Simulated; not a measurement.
# IrRh3: what a guessed cell relaxes into, part 2 of 2

Aim: relax a trial structure of IrRh3 and see where it ends.

DFT PBE, scalar-relativistic, plane waves, PAW. The steps go on from the part before.

**4. Spin check on a coarse mesh**

The input, input.yaml:

```yaml
crystal:
  lattice:
    - [2.7406480975, 0.0, 0.0]
    - [-1.3703240487, 2.3734708752, 0.0]
    - [0.0, 0.0, 8.7436269877]
  atoms:
    - { symbol: Ir, position: [0.3333333333, 0.6666666667, 0.5], spin: 1.0 }
    - { symbol: Rh, position: [0.3333333333, 0.6666666667, 0.0], spin: 1.0 }
    - { symbol: Rh, position: [0.6666666667, 0.3333333333, 0.2505152075], spin: 1.0 }
    - { symbol: Rh, position: [0.6666666667, 0.3333333333, 0.7494847925], spin: 1.0 }
basis:
  ecutwfc: 420
kpoints:
  mp_grid: { grid: [6, 6, 2] }
hamiltonian:
  xc: pbe
scf:
  occupations: { method: gaussian, width: 0.1 }
  lower_state_search: "off"
output:
  forces: true
  stress: true
  eigenvalues: true
  populations: true
magnetization:
  spin_polarized: true
```

Command:

```
dft run input.yaml --threads 1 --pin off --max-ram 2560MiB --backend cpu --events-out ev --progress --plain --runs-dir out
```

Log, shortened:

```text
[...]
SCF converged after 19 iterations
Magnetization: -0.0000 μB (34.0000 up, 34.0000 down)
Absolute magnetization: 0.0000 μB (∫|ρ↑−ρ↓|, with the PAW one-centre terms)
Spin contamination: 0.0000 ħ² per cell (⟨S²⟩ above its minimum at these occupations)
Per-site moments (μB) at R_I (Å): [(2.6443492166685822e-6, 1.1116267990880784), (5.517446881962394e-7, 1.1146372853246094), (-1.6044943185151013e-6, 1.1116267990880784), (-1.60449431855589e-6, 1.1116267990880784)]
Free energy (F): -31143.811926 eV
[...]
E sigma→0 (E₀):  -31143.797833 eV
Entropy (-TS):   -0.028187 eV (-7.047 meV/atom)
Fermi energy:    22.455814 eV
[...]
--- Forces (eV/Å), atoms counted from 1 ---
  atom   1  Ir     0.00000000    -0.00000000     0.00000000
  atom   2  Rh    -0.00000000    -0.00000000     0.00000000
  atom   3  Rh    -0.00000000     0.00000000    -0.00568141
  atom   4  Rh     0.00000000     0.00000000     0.00568141
[...]
--- Stress (GPa, compression-positive) ---
        0.090406      -0.000000       0.000000
       -0.000000       0.090406       0.000000
        0.000000       0.000000      -0.003634
  P = ⅓ Tr σ = 0.0591 GPa (0.591 kbar)
--- Band table (eV; the first three rows and the last of 28) ---
[...]
--- Löwdin populations: 4 sites ---
  site symbol       q [e]    m [muB]
     0     Ir     16.7369     0.0000
     1     Rh     16.9189     0.0000
     2     Rh     16.9261    -0.0000
     3     Rh     16.9261    -0.0000
  spilling = 0.007236 (of n_electrons = 68.000000)
```

Wall time 18 s (1 thread of Intel Xeon at 2.50GHz (Skylake/Cascade Lake), shared host); peak memory 0.36 GiB.

Site by site:

| atom | Löwdin electrons |
| --- | --- |
| Ir1 | 16.74 |
| Rh2 | 16.92 |
| Rh3 | 16.93 |
| Rh4 | 16.93 |

The Löwdin counts miss 0.49 of the 68 electrons, which the atomic orbitals do not span, so they are no charges.

The same cell is solved with trial moments on Ir and Rh. The largest site moment that stays is 0.00 μB and the cell's total 0.00 μB. The workflow keeps spin only above 0.25 μB on a site, so the next run goes without spin.

**5. Final relaxation**

The end of the coarse run is made exact in the group found at a tolerance of 0.06 Å and reduced to its primitive cell.

The input, input.yaml:

```yaml
crystal:
  lattice:
    - [2.7406480975, 0.0, 0.0]
    - [-1.3703240487, 2.3734708752, 0.0]
    - [0.0, 0.0, 8.7436269877]
  atoms:
    - { symbol: Ir, position: [0.3333333333, 0.6666666667, 0.5] }
    - { symbol: Rh, position: [0.3333333333, 0.6666666667, 0.0] }
    - { symbol: Rh, position: [0.6666666667, 0.3333333333, 0.2505152075] }
    - { symbol: Rh, position: [0.6666666667, 0.3333333333, 0.7494847925] }
basis:
  ecutwfc: 420
kpoints:
  mp_grid: { grid: [18, 18, 6] }
hamiltonian:
  xc: pbe
scf:
  occupations: { method: gaussian, width: 0.1 }
output:
  forces: true
  stress: true
  eigenvalues: true
  write_density: true
  write_potential: true
  elf: true
  volumetric_format: npy
relax:
  adjacent_minimum: "off"
  f_tol: 0.01
  max_steps: 80
  cell: { stress_tol: 0.05 }
```

Command:

```
dft run input.yaml --threads 1 --pin off --max-ram 2560MiB --backend cpu --events-out ev --progress --plain --runs-dir out
```

Log, shortened:

```text
Warning: RAYON_NUM_THREADS=1 ignored (pool sized by the plan → 1); use --threads N
[...]
[... 4 set-up lines as earlier in the session ...]
[...]
Crystal: 4 atoms, lattice volume = 56.876 Å³
Basis set: ecut = 420 eV, 1127 PW (Γ), exchange–correlation on 40×40×120 points (8 copies of the dense FFT grid, shifted against one another)
Bands: 41, of which v1, the nominal top of the filled ones, is band 34 counted from 1 (33 counted from 0)
[... 2 set-up lines as earlier in the session ...]
k-points: 148 of 1944 (time reversal used)
[...]
  atom   4  Rh    -0.00000000    -0.00000000     0.00183245
[...]
--- Stress (GPa, compression-positive) ---
        0.035063       0.000000       0.000000
        0.000000       0.035063       0.000000
        0.000000       0.000000       0.046052
  P = ⅓ Tr σ = 0.0387 GPa (0.387 kbar)
--- Band table (eV; the first three rows and the last of 148) ---
[...]
--- Relaxed structure (4 steps of the walk, 4 accepted, 1 SCFs on fresh bases) ---
  F+E_penalty+E_count = -31143.86301194 eV   max|allowed force component| = 1.832e-3 eV/Å   (the final SCF, on the basis selected at the relaxed cell)
  cell:  # Å, volume = 56.8245 Å³
    - [2.729710255311269, -2.875225274559946e-11, 0.0]
    - [-1.364855127630734, 2.3639984260848412, 0.0]
    - [0.0, 0.0, 8.805860890430589]
  atoms:
    - { symbol: Ir, position: [0.33333333333333315, 0.6666666666666665, 0.49999999999999994] }
    - { symbol: Rh, position: [0.33333333333333315, 0.6666666666666665, 0.0] }
    - { symbol: Rh, position: [0.6666666666666665, 0.3333333333333333, 0.25017121288165356] }
    - { symbol: Rh, position: [0.6666666666666665, 0.3333333333333333, 0.7498287871183464] }
```

Wall time 4.2 min (1 thread of Intel Xeon at 2.50GHz (Skylake/Cascade Lake), shared host); peak memory 0.55 GiB.

The steps of the relaxation:

```csv
step,energy from step 1 (eV/cell),largest force component (eV/Å),pressure (GPa),volume (Å³)
1,0.0000,0.0580,-0.08,56.88
2,-0.0038,0.0459,0.27,56.77
3,-0.0047,0.0014,-0.10,56.85
4,-0.0047,0.0019,0.04,56.82
5,-0.0047,0.0018,0.04,56.82
```

Step 1 is the start. Step 5 repeats the geometry before it on a plane-wave basis chosen anew for that cell, so its energy need not be comparable with the rows above.

|  | before | after | change |
| --- | --- | --- | --- |
| a (Å) | 2.741 | 2.730 | -0.4 % |
| b (Å) | 2.741 | 2.730 | -0.4 % |
| c (Å) | 8.744 | 8.806 | +0.7 % |
| volume (Å³/atom) | 14.22 | 14.21 | -0.1 % |
| shortest distance (Å) | 2.695 | 2.706 | +0.4 % |
| space group (0.01 Å) | P-6m2 | P-6m2 | same |

Forces and stress were held to the start's 12 operations: a distortion of lower symmetry was not tested.

Density in a lattice plane of the grid's cell (edges 2.73 and 8.81 Å, at 0.667 of the third edge), which holds Ir and Rh.

Ten even steps from '0' (0.25 e/Å³) to '9' (13.92 e/Å³):
```
02452000
00000000
00000000
00000000
00000011
00000000
00000000
00000000
02442000
03664100
02442000
00000000
00000000
00000000
00000011
00000000
00000000
00000000
02452000
03895100
```
Columns run along the first of these edges and rows up along the second, over one cell in 8 and 20 even steps from the bottom left corner. Atoms in the plane (fractional): Ir at (0.33, 0.50), Rh at (0.33, 0.00).

ELF in the same plane.

Ten even steps from ' ' (0.20) to '@' (0.77):
```
..++%%@@##::    
  ..::::..      
                
..          ::::
::        ..====
..    ..    ::::
  ..........    
....::--::......
..**%%####--....
::##++--%%==::::
..**%%####--....
....::--::......
  ..........    
..    ..    ::::
::        ..====
..          ::::
                
  ..::::..      
..++%%@@##::    
::%%@@@@@@==  ..
```
Columns run along the first of these edges and rows up along the second, over one cell in 8 and 20 even steps from the bottom left corner. Atoms in the plane (fractional): Ir at (0.33, 0.50), Rh at (0.33, 0.00).

Both are smooth fields of the valence electrons: close to the nuclei they are not physical.

**6. What came out**

What follows sums up all 2 parts. Changes of volume or cell count from the first structure of part 1.

| quantity | value |
| --- | --- |
| symmetry at the end (tolerance 0.05 Å) | space group P-6m2 (No. 187) |
| conventional cell | a = 2.730 Å, b = 2.730 Å, c = 8.806 Å, α = 90.00°, β = 90.00°, γ = 120.00° |
| volume | 14.21 Å³/atom |
| energy over the elements | +0.03 eV/atom |
| gap on the mesh | none (metal) |

**Reading.** The space group P-6m2 (No. 187) is kept, and the volume per atom grows by 3.5 % from the first guess. The formation energy of this structure is too near zero to say whether it is bound against the elements. No finished test with a distortion of lower symmetry is shown, so the end may be a saddle point. The runs treat Ir without spin-orbit coupling. Other magnetic orders were not searched.
